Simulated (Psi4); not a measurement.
# InNH4 (SMILES [NH2][InH2]): wB97X/def2-SVP (core potential)

Aim: the energy change on altering one bond length of InNH4 at wB97X/def2-SVP (core potential), from 2 runs. 

The results are computed with Psi4 1.11.

4 further runs of the same task are left out: 2 that didn't finish, 2 set aside as unsound or not needed.

## Step 1: Starting point

InNH4 has 6 atoms, charge 0, and is taken as a singlet. As SMILES, `[NH2][InH2]`. The shape is that of a PBE0-D4/def2-TZVP optimisation.

Bond lengths: N1–In2 2.007 Å, N1–H3 1.006 Å, N1–H4 1.006 Å, In2–H5 1.712 Å, In2–H6 1.712 Å. Angles: N1–In2–H5 115.0°, N1–In2–H6 115.0°, In2–N1–H3 124.3°, In2–N1–H4 124.3°, H5–In2–H6 130.0°, H3–N1–H4 111.3°.

## Step 2: A single-point energy at wB97X/def2-SVP (core potential)

calc.dat

```
memory 2200 mb

molecule molecule1 {
  0 1
  N     -0.092200    -1.060500     0.036600
  In     0.095300     0.935900    -0.048300
  H     -0.598000    -1.552900     0.753400
  H      0.311900    -1.697300    -0.629300
  H      1.012500     1.520500    -1.370700
  H     -0.687400     1.790300     1.212100
  units angstrom
  symmetry c1
}

set {
  puream               true
  e_convergence        1e-09
  d_convergence        1e-08
  scf_type             pk
  dft_radial_points    99
  dft_spherical_points 590
}

energy_value = energy('wb97x/def2-SVP')
print_variables()
```

Launch:

```sh
$ psi4 -i calc.dat -o calc.out -n 1
```

calc.out:

```text
[...]
    !!!  WARNING: ECP capability is in beta. Please check occupations closely.  !!!
[...]
  Running in c1 symmetry.
[...]
  Nuclear repulsion =   70.741603805927312
[...]
  Multiplicity = 1
[...]
  Nalpha       = 16
  Nbeta        = 16
[...]
    Number of basis functions: 60
[...]
   @RKS iter   1:  -247.01879468682498   -1.26623e+00   1.14775e-02 ADIIS/DIIS
[...]
   @RKS iter  11:  -247.23990024806534   -8.81073e-13   2.86149e-09 DIIS
[...]
    Orbital Energies [Eh]
    ---------------------
    Doubly Occupied:
       1A    -14.367624     2A     -4.769434     3A     -3.185626
       4A     -3.174542     5A     -3.174219     6A     -0.934782
       7A     -0.873715     8A     -0.867197     9A     -0.866574
      10A     -0.865603    11A     -0.852151    12A     -0.565710
      13A     -0.543675    14A     -0.416213    15A     -0.387342
      16A     -0.337894
[...]
  @RKS Final Energy:  -247.23990024806534
   => Energetics <=
    Nuclear Repulsion Energy =             70.7416038059273120
    One-Electron Energy =                -552.6194964314386198
    Two-Electron Energy =                 251.7765119796987676
    DFT Exchange-Correlation Energy =     -17.1385196022527815
    Empirical Dispersion Energy =           0.0000000000000000
    VV10 Nonlocal Energy =                  0.0000000000000000
    Total Energy =                       -247.2399002480653394
[...]
 Multipole Moments:
 ------------------------------------------------------------------------------------
     Multipole            Electronic (a.u.)      Nuclear  (a.u.)        Total (a.u.)
 ------------------------------------------------------------------------------------
 L = 1.  Multiply by 2.5417464519 to convert [e a0] to [Debye]
 Dipole X            :          1.7548273           -1.7757233           -0.0208960
 Dipole Y            :         18.7142014          -18.9634003           -0.2491989
 Dipole Z            :         -0.7968401            0.8094175            0.0125774
 Magnitude           :                                                    0.2503896
[...]
```

Run time: 21 s. Hardware: 1 thread of Intel Xeon at 2.50GHz (Skylake/Cascade Lake), shared host; peak memory 0.77 GiB.

## Step 3: The distorted shape: energy and forces at wB97X/def2-SVP (core potential)

h4inn.inp

```
memory 2200 mb

molecule {
  0 1
  N     -0.152810    -0.964988     0.136476
  In     0.034690     1.031412     0.051576
  H     -0.658610    -1.457388     0.853276
  H      0.311900    -1.697300    -0.629300
  H      0.951890     1.616012    -1.270824
  H     -0.748010     1.885812     1.311976
  units angstrom
  symmetry c1
  no_reorient
  no_com
}

set basis def2-SVP
set reference rks
set puream true
set e_convergence 1e-09
set d_convergence 1e-08
set scf_type pk
set dft_radial_points 99
set dft_spherical_points 590

e_tot, wfn = gradient('wb97x', return_wfn=True)
```

Launch:

```sh
$ psi4 -n 1 h4inn.inp h4inn.out
```

h4inn.out:

```text
[...]
    !!!  WARNING: ECP capability is in beta. Please check occupations closely.  !!!
[...]
  Running in c1 symmetry.
[...]
  Nuclear repulsion =   70.056173853778105
[...]
  Multiplicity = 1
[...]
  Nalpha       = 16
  Nbeta        = 16
[...]
    Number of basis functions: 60
[...]
   @RKS iter   1:  -246.98726376211772   -1.34741e+00   1.18570e-02 DIIS/ADIIS
[...]
   @RKS iter  11:  -247.22639099221411   -3.97904e-12   3.95866e-09 DIIS
[...]
    Orbital Energies [Eh]
    ---------------------
    Doubly Occupied:
       1A    -14.379694     2A     -4.769355     3A     -3.185462
       4A     -3.174465     5A     -3.174230     6A     -0.922425
       7A     -0.873457     8A     -0.867114     9A     -0.866410
      10A     -0.865533    11A     -0.845731    12A     -0.549926
      13A     -0.534651    14A     -0.414201    15A     -0.386813
      16A     -0.335648
[...]
  @RKS Final Energy:  -247.22639099221411
   => Energetics <=
    Nuclear Repulsion Energy =             70.0561738537781054
    One-Electron Energy =                -551.3246788678866324
    Two-Electron Energy =                 251.1360324403649997
    DFT Exchange-Correlation Energy =     -17.0939184184705688
    Empirical Dispersion Energy =           0.0000000000000000
    VV10 Nonlocal Energy =                  0.0000000000000000
    Total Energy =                       -247.2263909922141067
[...]
 Multipole Moments:
 ------------------------------------------------------------------------------------
     Multipole            Electronic (a.u.)      Nuclear  (a.u.)        Total (a.u.)
 ------------------------------------------------------------------------------------
 L = 1.  Multiply by 2.5417464519 to convert [e a0] to [Debye]
 Dipole X            :          0.9024580           -0.9146463           -0.0121884
 Dipole Y            :        -29.0825839           28.8218610           -0.2607229
 Dipole Z            :         -4.3546438            4.3530900           -0.0015538
 Magnitude           :                                                    0.2610123
[...]
  -Total Gradient:
     Atom            X                  Y                   Z
    ------   -----------------  -----------------  -----------------
       1       -0.037233717995     0.048528293026     0.060429312553
       2       -0.000661551368    -0.000482545790     0.000948750669
       3        0.002685681668     0.006989291785    -0.003388204526
       4        0.035347953084    -0.052780590179    -0.057979120984
       5       -0.000719492488    -0.001080559767     0.000978664309
       6        0.000591839974    -0.001099934252    -0.000996009014
[...]
```

It took 30 s on 1 thread of Intel Xeon at 2.50GHz (Skylake/Cascade Lake), shared host; peak memory 0.77 GiB.

## Step 4: What came out

Level: wB97X/def2-SVP (core potential).

```
                                                         quantity          value
                                        first shape: total energy  -247.23990 Eh
                                       first shape: dipole moment         0.64 D
                                         first shape: HOMO energy       -9.19 eV
                                         first shape: LUMO energy        0.84 eV
                                       first shape: HOMO–LUMO gap       10.04 eV
                                    distorted shape: total energy  -247.22639 Eh
                                   distorted shape: dipole moment         0.66 D
                                     distorted shape: HOMO energy       -9.13 eV
                                     distorted shape: LUMO energy        0.86 eV
                                   distorted shape: HOMO–LUMO gap        9.99 eV
                        distorted shape: largest force on an atom     4.423 eV/Å
energy change with the N1–H4 bond stretched from 1.006 to 1.157 Å       0.368 eV
```

In words: With the N1–H4 bond stretched from 1.006 to 1.157 Å the energy rises by 0.37 eV (35.5 kJ/mol). The first shape isn't relaxed at this level, so the change isn't measured from a minimum.
